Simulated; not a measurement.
# RbCu4As3: from a guess to a relaxed structure

The task: take a trial cell of RbCu4As3 to zero force and stress.

Method: DFT PBE, scalar-relativistic, plane waves, PAW.

3 further runs of the same task are left out: 2 that didn't finish, 1 set aside as unsound or not needed.

## (1) The starting structure

Symmetry: Im-3m, No. 229, cubic system. Conventional cell: a = 6.851 Å, b = 6.851 Å, c = 6.851 Å, α = 90.00°, β = 90.00°, γ = 90.00°. Rb (site symmetry m-3m) is surrounded by 8 Cu at 2.97 Å. Around Cu (site symmetry -3m) lie 2 Rb at 2.97 Å and 6 As at 2.97 Å. As (site symmetry 4/mmm) has 8 Cu at 2.97 Å as nearest neighbours.

As a file:

```xyz
8
Lattice="-3.4255 3.4255 3.4255 3.4255 -3.4255 3.4255 3.4255 3.4255 -3.4255" Properties=species:S:1:pos:R:3 pbc="T T T"
Rb    0.0000    0.0000    0.0000
Cu    1.7127    1.7127    1.7127
Cu    1.7127    1.7127   -1.7127
Cu    1.7127   -1.7127    1.7127
Cu   -1.7127    1.7127    1.7127
As    3.4255    0.0000    0.0000
As    0.0000    3.4255    0.0000
As    0.0000    0.0000    3.4255
```

The cell is invented: random cell by space group and Wyckoff sites (Im-3m, No. 229). Lengths come from tabulated atomic sizes and are only a guess.

## (2) Probe: one point on a coarse mesh

input.yaml

```yaml
crystal:
  lattice:
    - [-3.42549616, 3.42549616, 3.42549616]
    - [3.42549616, -3.42549616, 3.42549616]
    - [3.42549616, 3.42549616, -3.42549616]
  atoms:
    - { symbol: Rb, position: [0.0, 0.0, 0.0] }
    - { symbol: Cu, position: [0.5, 0.5, 0.5] }
    - { symbol: Cu, position: [0.0, 0.0, 0.5] }
    - { symbol: Cu, position: [0.0, 0.5, 0.0] }
    - { symbol: Cu, position: [0.5, 0.0, 0.0] }
    - { symbol: As, position: [0.0, 0.5, 0.5] }
    - { symbol: As, position: [0.5, 0.0, 0.5] }
    - { symbol: As, position: [0.5, 0.5, 0.0] }
basis:
  ecutwfc: 420
kpoints:
  mp_grid: { grid: [4, 4, 4] }
hamiltonian:
  xc: pbe
scf:
  occupations: { method: gaussian, width: 0.1 }
  lower_state_search: "off"
output:
  forces: true
  stress: true
  eigenvalues: true
```

Run with:

```
> dft run input.yaml --threads 1 --pin off --max-ram 2560MiB --backend cpu --events-out ev --progress --plain --runs-dir out
```

The log of the run, cut to the lines that bear on the results:

```text
[...]
SCF converged after 7 iterations
Free energy (F): -44332.125400 eV
[...]
E sigma→0 (E₀):  -44332.114185 eV
Entropy (-TS):   -0.022430 eV (-2.804 meV/atom)
Fermi energy:    10.367052 eV
[...]
--- Forces (eV/Å), atoms counted from 1 ---
  atom   1  Rb    -0.00000000     0.00000000    -0.00000000
  atom   2  Cu     0.00000000     0.00000000     0.00000000
  atom   3  Cu     0.00000000     0.00000000    -0.00000000
  atom   4  Cu     0.00000000    -0.00000000    -0.00000000
  atom   5  Cu     0.00000000     0.00000000    -0.00000000
  atom   6  As     0.00000000    -0.00000000    -0.00000000
  atom   7  As     0.00000000    -0.00000000    -0.00000000
  atom   8  As     0.00000000     0.00000000    -0.00000000
[...]
--- Stress (GPa, compression-positive) ---
       -6.340287      -0.000000       0.000000
       -0.000000      -6.340287       0.000000
        0.000000      -0.000000      -6.340287
  P = ⅓ Tr σ = -6.3403 GPa (-63.403 kbar)
--- Band table (eV; the first three rows and the last of 8) ---
[...]
```

Wall time 11 s (1 thread of Arm Neoverse N1, shared host); peak memory 0.45 GiB.

Read-out: pressure -6.3 GPa, largest force 0.00 eV/Å, gap on this mesh none (metal). A cheap, loose relaxation comes first.

## (3) Rough relaxation on the coarse mesh

input.yaml: that of step 2 with these lines changed.

```diff
@@ -27 +27,6 @@
   eigenvalues: true
+relax:
+  adjacent_minimum: "off"
+  f_tol: 0.04
+  max_steps: 70
+  cell: { stress_tol: 0.4 }
```

Run with:

```
> dft run input.yaml --threads 1 --pin off --max-ram 2560MiB --backend cpu --events-out ev --progress --plain --runs-dir out
```

The log of the run:

```text
Warning: RAYON_NUM_THREADS=1 ignored (pool sized by the plan → 1); use --threads N
Engine: dft, aarch64-unknown-linux-gnu
Pseudopotentials: kind: paw
Pseudopotential: Rb, paw, valence charge 9, recommended cutoff 420 eV (normal), Rb.paw
Pseudopotential: Cu, paw, valence charge 19, recommended cutoff 420 eV (normal), Cu.paw
Pseudopotential: As, paw, valence charge 15, recommended cutoff 420 eV (normal), As.paw
Functional definition: PBE
  parameter kappa = 0.804
  parameter beta = 0.06672455060314922
  exchange = pbe_x(kappa = kappa, mu = beta*pi^2/3)
  correlation = pbe_c(beta = beta)
Crystal: 8 atoms, lattice volume = 160.779 Å³
Basis set: ecut = 420 eV, 3103 PW (Γ), exchange–correlation on 80×80×80 points (8 copies of the dense FFT grid, shifted against one another)
Bands: 78, of which v1, the nominal top of the filled ones, is band 65 counted from 1 (64 counted from 0)
Symmetry: 48 space group operations
Space group: Im-3m (ITA 229), of the structure as read, at distance tolerance 5.4e-5 Å
k-points: 8 of 64
Non-local potential: Rb, projectors of the file, l = 0: 3, l = 1: 2, l = 2: 2
Non-local potential: Cu, projectors of the file, l = 0: 3, l = 1: 2, l = 2: 3, l = 3: 1
Non-local potential: As, projectors of the file, l = 0: 2, l = 1: 2, l = 2: 3, l = 3: 1
PAW form: soft (Blöchl's): semilocal exchange-correlation on the pseudo side does not see the compensation charge
PAW one-centre angular grid: Rb, 110 points (default); XC on 64 Gauss nodes
PAW one-centre angular grid: Cu, 590 points (default); XC on 64 Gauss nodes
PAW one-centre angular grid: As, 590 points (default); XC on 64 Gauss nodes
Initial density: superposition of atomic densities (neutral atoms: chi_scale 0, normalization atom), corrected by the library's trained network
Initial wavefunctions: pseudopotential atomic-orbital guess
Functional: x = pbe(κ = 0.804, μ = 0.2195149727645171), c = pbe(β = 0.06672455060314922)
SCF iter   1: F=—  HF=-44332.128758 eV  |F-HF|=—  |Δ(HF+E_count)|=         —  Δρ=2.69e-3  dr2=1.24e-2  ethr=1.77e-3  ⟨swp⟩=5.8  Hψ=2249  notcnv=0  defer=7
preconditioner: auto → Resta (q_TF=auto, 2.633 Å⁻¹)  ε∞=10.7  [insulator: Δε(μ)=0.146 eV  Ē_g=7.641 eV  σ=0.100 eV  W_gap=0.69  n_scr=54 (ndim 8)  ℏωp=23.8 eV  f_vac=0.000  D(μ)=4.04/eV (n_scr^D=18)  ε∞_Penn≈10.7]
SCF iter   2: F=—  HF=-44332.126911 eV  |F-HF|=—  |Δ(HF+E_count)|=   1.85e-3  Δρ=1.59e-3  dr2=5.04e-3  ethr=9.52e-6  ⟨swp⟩=2.0  Hψ=833  notcnv=0  defer=12
SCF iter   3: F=—  HF=-44332.125645 eV  |F-HF|=—  |Δ(HF+E_count)|=   1.27e-3  Δρ=9.57e-4  dr2=9.72e-4  ethr=3.87e-6  ⟨swp⟩=2.2  Hψ=881  notcnv=0  defer=12
SCF iter   4: F=—  HF=-44332.125393 eV  |F-HF|=—  |Δ(HF+E_count)|=   2.52e-4  Δρ=2.00e-4  dr2=4.05e-5  ethr=7.47e-7  ⟨swp⟩=2.0  Hψ=811  notcnv=0  defer=12
SCF iter   5: F=—  HF=-44332.125399 eV  |F-HF|=—  |Δ(HF+E_count)|=   5.68e-6  Δρ=6.65e-5  dr2=8.05e-6  ethr=3.12e-8  ⟨swp⟩=1.9  Hψ=835  notcnv=0  defer=12
SCF iter   6: F=—  HF=-44332.125400 eV  |F-HF|=—  |Δ(HF+E_count)|=   9.18e-7  Δρ=1.07e-5  dr2=2.41e-7  ethr=6.19e-9  ⟨swp⟩=2.0  Hψ=844  notcnv=0  defer=12
SCF iter   7: F=-44332.125400 eV  HF=-44332.125400 eV  |F-HF|=2.97e-8  |Δ(HF+E_count)|=   7.00e-8  Δρ=3.97e-6  dr2=5.04e-8  ethr=7.69e-11  ⟨swp⟩=9.4  Hψ=2787  notcnv=0
SCF 1 converged in 7 iterations: F = -44332.125400 eV  dr2 = 5.04e-8
relax step   1: F+E_penalty+E_count = -44332.12539992 eV  Δ(F+E_penalty+E_count) = +0.000e0 eV  max|allowed force component| = 1.420e-28 eV/Å  Δτ_max = 0.0000 Å  P = -6.340 GPa  Ω = 160.779 Å³  (7 SCF iters, dr2 threshold 1.00e-7 eV, accepted)
Crystal: 8 atoms, lattice volume = 138.393 Å³
Basis set: ecut = 420 eV, 2731 PW (Γ), exchange–correlation on 80×80×80 points (8 copies of the dense FFT grid, shifted against one another)
Initial density: handed on by an earlier stage of this run
Initial wavefunctions: those handed on with the density
iter 1 solved again at ethr=5.71e-4 eV; its pass at ethr=3.10e-3 eV (dr2=7.42e-1 eV) is discarded
SCF iter   1: F=—  HF=-44332.675527 eV  |F-HF|=—  |Δ(HF+E_count)|=         —  Δρ=2.71e-2  dr2=7.52e-1  ethr=5.71e-4  ⟨swp⟩=1.8  Hψ=2743  notcnv=0
preconditioner: auto → Kerker (q_TF=auto, 2.700 Å⁻¹)  [metal: Δε(μ)=0.088 eV  Ē_g=8.182 eV  σ=0.100 eV  W_gap=0.46  n_scr=42 (ndim 8)  ℏωp=25.6 eV  f_vac=0.000  D(μ)=7.04/eV (n_scr^D=54)]
SCF iter   2: F=—  HF=-44332.575330 eV  |F-HF|=—  |Δ(HF+E_count)|=   1.00e-1  Δρ=6.08e-3  dr2=7.06e-2  ethr=5.71e-4  ⟨swp⟩=2.0  Hψ=891  notcnv=0
preconditioner: auto → Resta (q_TF=auto, 2.700 Å⁻¹)  ε∞=10.5  [insulator: Δε(μ)=0.128 eV  Ē_g=8.299 eV  σ=0.100 eV  W_gap=0.64  n_scr=42 (ndim 8)  ℏωp=25.6 eV  f_vac=0.000  D(μ)=5.65/eV (n_scr^D=42)  ε∞_Penn≈10.5]
SCF iter   3: F=—  HF=-44332.555345 eV  |F-HF|=—  |Δ(HF+E_count)|=   2.00e-2  Δρ=4.05e-3  dr2=3.01e-2  ethr=5.43e-5  ⟨swp⟩=1.0  Hψ=720  notcnv=0
SCF iter   4: F=—  HF=-44332.549445 eV  |F-HF|=—  |Δ(HF+E_count)|=   5.90e-3  Δρ=9.18e-4  dr2=1.79e-3  ethr=2.32e-5  ⟨swp⟩=2.0  Hψ=765  notcnv=0
SCF iter   5: F=—  HF=-44332.549535 eV  |F-HF|=—  |Δ(HF+E_count)|=   8.92e-5  Δρ=1.95e-4  dr2=9.01e-5  ethr=1.38e-6  ⟨swp⟩=2.0  Hψ=833  notcnv=0
SCF iter   6: F=—  HF=-44332.549537 eV  |F-HF|=—  |Δ(HF+E_count)|=   1.97e-6  Δρ=7.24e-5  dr2=1.21e-5  ethr=6.93e-8  ⟨swp⟩=2.0  Hψ=972  notcnv=0
SCF iter   7: F=—  HF=-44332.549525 eV  |F-HF|=—  |Δ(HF+E_count)|=   1.14e-5  Δρ=4.22e-5  dr2=2.65e-6  ethr=9.33e-9  ⟨swp⟩=2.0  Hψ=970  notcnv=0
SCF iter   8: F=-44332.549525 eV  HF=-44332.549525 eV  |F-HF|=2.59e-8  |Δ(HF+E_count)|=   3.00e-7  Δρ=1.23e-5  dr2=2.16e-7  ethr=6.15e-10  ⟨swp⟩=10.0  Hψ=2846  notcnv=0
SCF 2 converged in 8 iterations: F = -44332.549525 eV  dr2 = 2.16e-7
relax step   2: F+E_penalty+E_count = -44332.54952483 eV  Δ(F+E_penalty+E_count) = -4.241e-1 eV  max|allowed force component| = 3.915e-28 eV/Å  Δτ_max = 0.0000 Å  P = +1.483 GPa  Ω = 138.393 Å³  energy of the carried Pulay correction = +6.760e-3 eV  (8 SCF iters, dr2 threshold 8.00e-7 eV, accepted)
Crystal: 8 atoms, lattice volume = 142.143 Å³
Basis set: ecut = 420 eV, 2779 PW (Γ), exchange–correlation on 80×80×80 points (8 copies of the dense FFT grid, shifted against one another)
iter 1 solved again at ethr=2.12e-5 eV; its pass at ethr=3.10e-3 eV (dr2=2.75e-2 eV) is discarded
SCF iter   1: F=—  HF=-44332.565791 eV  |F-HF|=—  |Δ(HF+E_count)|=         —  Δρ=5.15e-3  dr2=2.79e-2  ethr=2.12e-5  ⟨swp⟩=1.8  Hψ=2484  notcnv=0
preconditioner: auto → Resta (q_TF=auto, 2.688 Å⁻¹)  ε∞=10.4  [insulator: Δε(μ)=0.132 eV  Ē_g=8.248 eV  σ=0.100 eV  W_gap=0.65  n_scr=42 (ndim 8)  ℏωp=25.3 eV  f_vac=0.000  D(μ)=4.91/eV (n_scr^D=42)  ε∞_Penn≈10.4]
SCF iter   2: F=—  HF=-44332.561683 eV  |F-HF|=—  |Δ(HF+E_count)|=   4.11e-3  Δρ=8.76e-4  dr2=1.68e-3  ethr=2.12e-5  ⟨swp⟩=2.0  Hψ=763  notcnv=0
SCF iter   3: F=—  HF=-44332.561011 eV  |F-HF|=—  |Δ(HF+E_count)|=   6.72e-4  Δρ=7.38e-4  dr2=1.03e-3  ethr=1.29e-6  ⟨swp⟩=2.0  Hψ=791  notcnv=0
SCF iter   4: F=—  HF=-44332.560786 eV  |F-HF|=—  |Δ(HF+E_count)|=   2.25e-4  Δρ=1.92e-4  dr2=6.05e-5  ethr=7.89e-7  ⟨swp⟩=2.0  Hψ=800  notcnv=0
SCF iter   5: F=—  HF=-44332.560789 eV  |F-HF|=—  |Δ(HF+E_count)|=   3.51e-6  Δρ=3.91e-5  dr2=4.43e-6  ethr=4.65e-8  ⟨swp⟩=2.0  Hψ=853  notcnv=0
SCF iter   6: F=—  HF=-44332.560789 eV  |F-HF|=—  |Δ(HF+E_count)|=   4.27e-7  Δρ=1.50e-5  dr2=5.87e-7  ethr=6.15e-10  ⟨swp⟩=8.1  Hψ=2994  notcnv=0
SCF iter   7: F=-44332.560788 eV  HF=-44332.560788 eV  |F-HF|=4.01e-8  |Δ(HF+E_count)|=   4.00e-7  Δρ=7.77e-6  dr2=1.11e-7  ethr=4.52e-10  ⟨swp⟩=4.1  Hψ=2079  notcnv=0
SCF 3 converged in 7 iterations: F = -44332.560788 eV  dr2 = 1.11e-7
relax step   3: F+E_penalty+E_count = -44332.56078838 eV  Δ(F+E_penalty+E_count) = -1.126e-2 eV  max|allowed force component| = 2.848e-29 eV/Å  Δτ_max = 0.0000 Å  P = -0.369 GPa  Ω = 142.143 Å³  energy of the carried Pulay correction = +5.558e-3 eV  (7 SCF iters, dr2 threshold 8.00e-7 eV, accepted)
Initial wavefunctions: pseudopotential atomic-orbital guess (no wavefunctions were taken with the density)
iter 1 solved again at ethr=1.99e-7 eV; its pass at ethr=3.10e-3 eV (dr2=2.58e-4 eV) is discarded
SCF iter   1: F=—  HF=-44332.554259 eV  |F-HF|=—  |Δ(HF+E_count)|=         —  Δρ=2.11e-4  dr2=1.17e-5  ethr=1.99e-7  ⟨swp⟩=3.1  Hψ=3811  notcnv=0
preconditioner: auto → Resta (q_TF=auto, 2.688 Å⁻¹)  ε∞=10.5  [insulator: Δε(μ)=0.125 eV  Ē_g=8.214 eV  σ=0.100 eV  W_gap=0.62  n_scr=42 (ndim 8)  ℏωp=25.3 eV  f_vac=0.000  D(μ)=5.15/eV (n_scr^D=42)  ε∞_Penn≈10.5]
SCF iter   2: F=—  HF=-44332.554287 eV  |F-HF|=—  |Δ(HF+E_count)|=   2.73e-5  Δρ=2.09e-4  dr2=3.57e-5  ethr=8.99e-9  ⟨swp⟩=2.0  Hψ=1145  notcnv=0
SCF iter   3: F=—  HF=-44332.554285 eV  |F-HF|=—  |Δ(HF+E_count)|=   1.46e-6  Δρ=5.21e-5  dr2=1.54e-6  ethr=8.99e-9  ⟨swp⟩=2.0  Hψ=826  notcnv=0
SCF iter   4: F=—  HF=-44332.554272 eV  |F-HF|=—  |Δ(HF+E_count)|=   1.34e-5  Δρ=5.65e-6  dr2=2.56e-8  ethr=1.19e-9  ⟨swp⟩=2.0  Hψ=1116  notcnv=0
SCF iter   5: F=—  HF=-44332.554272 eV  |F-HF|=—  |Δ(HF+E_count)|=   1.04e-7  Δρ=4.50e-6  dr2=1.60e-8  ethr=1.97e-11  ⟨swp⟩=2.0  Hψ=1148  notcnv=0
SCF iter   6: F=-44332.554272 eV  HF=-44332.554272 eV  |F-HF|=1.02e-10  |Δ(HF+E_count)|=   9.79e-9  Δρ=1.75e-6  dr2=1.40e-9  ethr=3.94e-12  ⟨swp⟩=3.6  Hψ=2400  notcnv=0
SCF 4 converged in 6 iterations: F = -44332.554272 eV  dr2 = 1.40e-9
relax step   4: F+E_penalty+E_count = -44332.55427211 eV  Δ(F+E_penalty+E_count) = +6.516e-3 eV  max|allowed force component| = 2.181e-29 eV/Å  Δτ_max = 0.0000 Å  P = -0.357 GPa  Ω = 142.143 Å³  stress off target by 3.57e-1 GPa  SCF on the basis re-selected at this cell (its energy is not comparable with the rows above)  (6 SCF iters)
basis re-selected at this cell: Δ(F+E_penalty+E_count) = +6.516e-3 eV, ΔP = +0.012 GPa vs the last step (what re-selecting the basis moved, of the pressure what is left beyond the Pulay correction that the steps carried, after the strain that the cell walked since its last selection, with what the two solves' SCF thresholds leave and, on support functions, any second-order correction that the steps lacked; it is no measure of the basis error at this ecutwfc). This SCF's stress stands 3.57e-1 GPa from its target on what of the cell is left free (relax.cell.stress_tol is 4.00e-1 GPa) and its largest allowed force component is 2.18e-29 eV/Å (relax.f_tol is 4.00e-2 eV/Å): within both
SCF converged after 6 iterations
Free energy (F): -44332.554272 eV
Harris-Foulkes:  -44332.554272 eV  (|F-HF|=1.02e-10)
Internal energy: -44332.528471 eV  (E = F + TS)
E sigma→0 (E₀):  -44332.541372 eV
Entropy (-TS):   -0.025801 eV (-3.225 meV/atom)
Fermi energy:    12.396232 eV
--- Per-component energies (eV) ---
  E_band       = -2408.426009
  E_kinetic    = 1699.919249
  E_local      = -24308.846853  (includes V_loc(G=0)·N_el)
  E_nonlocal   = -243.762034
  E_hartree    = 11238.224680
  E_xc         = -719.906948
  E_vxc        = -828.011427  (∫ρ·V_xc dr)
  E_paw        = -14804.926038  (= ΣΔE_a)
  E_vpaw       = -1204.173467  (= ΣTr[D̂ρ^β])
  E_aug_tail   = 0.001322  (compensation charges beyond the density's cutoff)
  E_ewald      = -17193.231849
  E_smearing   = -0.025801  (= −TS)
  E_closure    = -0.000000  (closes the sum)
  Σ components = -44332.554272   (vs F -44332.554272, Δ=0.00e0)
--- Forces (eV/Å), atoms counted from 1 ---
  atom   1  Rb    -0.00000000     0.00000000    -0.00000000
  atom   2  Cu     0.00000000     0.00000000     0.00000000
  atom   3  Cu     0.00000000     0.00000000    -0.00000000
  atom   4  Cu     0.00000000    -0.00000000    -0.00000000
  atom   5  Cu     0.00000000     0.00000000    -0.00000000
  atom   6  As    -0.00000000    -0.00000000     0.00000000
  atom   7  As     0.00000000     0.00000000     0.00000000
  atom   8  As     0.00000000    -0.00000000     0.00000000
  max |Σ_I F_I| component: 1.28e-28 eV/Å
--- Stress (GPa, compression-positive) ---
       -0.356845       0.000000      -0.000000
       -0.000000      -0.356845       0.000000
        0.000000       0.000000      -0.356845
  P = ⅓ Tr σ = -0.3568 GPa (-3.568 kbar)
--- Band table (eV; the first three rows and the last of 8) ---
  k-point 0: bands = ["-100.2963", "-100.2960", "-100.2960", "-100.2960", "-57.7003", "-57.7003", "-57.7003", "-57.6986", "-57.6879", "-57.6879", "-57.6879", "-57.6866", "-57.6866", "-57.6866", "-57.6858", "-57.6858", "-23.7830", "-23.7830", "-23.7794", "-23.7794", "-23.7794", "-23.7688", "-23.6904", "-23.6904", "-23.6904", "-23.6899", "-23.6899", "-23.6899", "-23.6650", "-23.6602", "-23.6602", "-14.7306", "-0.2574", "0.7019", "0.7019", "0.7019", "2.0900", "2.0900", "7.7626", "7.7626", "7.7626", "8.8488", "8.8488", "8.8488", "8.9777", "8.9777", "9.1631", "9.4117", "9.4117", "9.4117", "9.4784", "9.4784", "9.4784", "9.6694", "9.6694", "9.6694", "9.9059", "9.9059", "9.9059", "9.9194", "9.9194", "10.0947", "10.0947", "10.0947", "11.6163", "11.6163", "11.6163", "12.5038", "13.6624", "13.6624", "13.6624", "17.7419", "17.7419", "19.8636", "19.8636", "19.8636", "20.1954", "21.1626"]
  k-point 1: bands = ["-100.2962", "-100.2960", "-100.2960", "-100.2960", "-57.7002", "-57.7002", "-57.7000", "-57.6989", "-57.6878", "-57.6878", "-57.6876", "-57.6868", "-57.6868", "-57.6865", "-57.6861", "-57.6859", "-23.7829", "-23.7812", "-23.7793", "-23.7793", "-23.7793", "-23.7706", "-23.6904", "-23.6903", "-23.6903", "-23.6900", "-23.6900", "-23.6899", "-23.6643", "-23.6608", "-23.6603", "-14.7281", "-0.2582", "0.5726", "0.6610", "0.9074", "1.8482", "2.2636", "7.1850", "7.5443", "8.0966", "8.4921", "8.7174", "8.8439", "9.0709", "9.1516", "9.2055", "9.2251", "9.2742", "9.3707", "9.4544", "9.4709", "9.5199", "9.5503", "9.5509", "9.6476", "9.6822", "9.7940", "9.8570", "9.9814", "10.0117", "10.1022", "10.3690", "10.6933", "11.7823", "12.5191", "12.5481", "13.0260", "13.1706", "13.8367", "14.6980", "17.5506", "17.7920", "17.9046", "18.8527", "18.8795", "19.4873", "19.6342"]
  k-point 2: bands = ["-100.2961", "-100.2961", "-100.2960", "-100.2960", "-57.7002", "-57.7002", "-57.6994", "-57.6994", "-57.6876", "-57.6876", "-57.6870", "-57.6870", "-57.6869", "-57.6868", "-57.6862", "-57.6862", "-23.7828", "-23.7793", "-23.7792", "-23.7792", "-23.7781", "-23.7736", "-23.6903", "-23.6902", "-23.6901", "-23.6901", "-23.6901", "-23.6900", "-23.6633", "-23.6619", "-23.6603", "-14.7257", "-0.2293", "0.4645", "0.6210", "1.1100", "1.5938", "2.4196", "6.8343", "7.3032", "8.2313", "8.3906", "8.5475", "8.6955", "9.0626", "9.1607", "9.2240", "9.3033", "9.3665", "9.3844", "9.4315", "9.4477", "9.5056", "9.5498", "9.5886", "9.6806", "9.7273", "9.7283", "9.7855", "10.0591", "10.3162", "10.4386", "10.4554", "10.5195", "10.8300", "12.6132", "13.9902", "14.4608", "14.5623", "15.2299", "15.4419", "16.0408", "16.2392", "16.5376", "16.5895", "18.2072", "18.8100", "20.7370"]
  k-point 7: bands = ["-100.2961", "-100.2961", "-100.2961", "-100.2959", "-57.7010", "-57.6995", "-57.6995", "-57.6995", "-57.6881", "-57.6881", "-57.6871", "-57.6871", "-57.6871", "-57.6859", "-57.6859", "-57.6859", "-23.7873", "-23.7792", "-23.7792", "-23.7792", "-23.7737", "-23.7737", "-23.6901", "-23.6901", "-23.6901", "-23.6900", "-23.6900", "-23.6900", "-23.6631", "-23.6631", "-23.6591", "-14.7214", "0.5193", "0.5193", "0.5193", "0.8396", "0.8396", "2.7533", "6.3249", "6.3249", "6.3249", "8.4887", "8.4887", "8.4887", "9.1394", "9.1394", "9.1394", "9.2028", "9.2028", "9.2028", "9.6627", "9.7031", "9.7031", "9.7031", "9.7146", "9.7146", "9.9191", "9.9191", "10.1290", "10.1290", "10.1290", "12.6272", "12.6272", "12.6272", "13.4274", "13.4274", "13.4274", "13.9085", "14.6924", "14.6924", "14.6924", "15.2962", "16.9044", "16.9044", "18.2403", "18.2403", "18.2403", "18.5533"]
--- Relaxed structure (3 steps of the walk, 3 accepted, 1 SCFs on fresh bases) ---
  F+E_penalty+E_count = -44332.55427211 eV   max|allowed force component| = 2.181e-29 eV/Å   (the final SCF, on the basis selected at the relaxed cell)
  cell:  # Å, volume = 142.1432 Å³
    - [-3.2876739430006574, 3.2876739430006574, 3.2876739430006574]
    - [3.2876739430006574, -3.2876739430006574, 3.2876739430006574]
    - [3.2876739430006574, 3.2876739430006574, -3.2876739430006574]
  atoms:
    - { symbol: Rb, position: [-1.4524374836859457e-34, -3.2328447217500546e-33, -1.860057035558359e-33] }
    - { symbol: Cu, position: [0.5, 0.5, 0.5] }
    - { symbol: Cu, position: [0.0, 0.0, 0.5] }
    - { symbol: Cu, position: [0.0, 0.5, 0.0] }
    - { symbol: Cu, position: [0.5, 0.0, 0.0] }
    - { symbol: As, position: [-1.4142305297025032e-33, 0.5, 0.5] }
    - { symbol: As, position: [0.5, 1.5671860040871416e-33, 0.5] }
    - { symbol: As, position: [0.5, 0.5, 2.8692612175999335e-33] }
```

It took 53 s on 1 thread of Arm Neoverse N1, shared host; peak memory 0.47 GiB.

Relaxation path:

| step | E - E(step 1) (eV/cell) | largest force component (eV/Å) | pressure (GPa) | volume (Å³) |
| --- | --- | --- | --- | --- |
| 1 | 0.0000 | 0.0000 | -6.34 | 160.78 |
| 2 | -0.4241 | 0.0000 | 1.48 | 138.39 |
| 3 | -0.4354 | 0.0000 | -0.37 | 142.14 |
| 4 | -0.4289 | 0.0000 | -0.36 | 142.14 |

Step 1 is the start. Step 4 repeats the geometry before it on a plane-wave basis chosen anew for that cell, so its energy need not be comparable with the rows above.

Lengths and angles in the start's conventional setting:

|  | before | after | change |
| --- | --- | --- | --- |
| a (Å) | 6.851 | 6.575 | -4.0 % |
| b (Å) | 6.851 | 6.575 | -4.0 % |
| c (Å) | 6.851 | 6.575 | -4.0 % |
| volume (Å³/atom) | 20.10 | 17.77 | -11.6 % |
| shortest distance (Å) | 2.967 | 2.847 | -4.0 % |
| space group (0.01 Å) | Im-3m | Im-3m | same |

Forces and stress were held to the start's 48 operations: a distortion of lower symmetry was not tested.

[end of part 1 of 2]
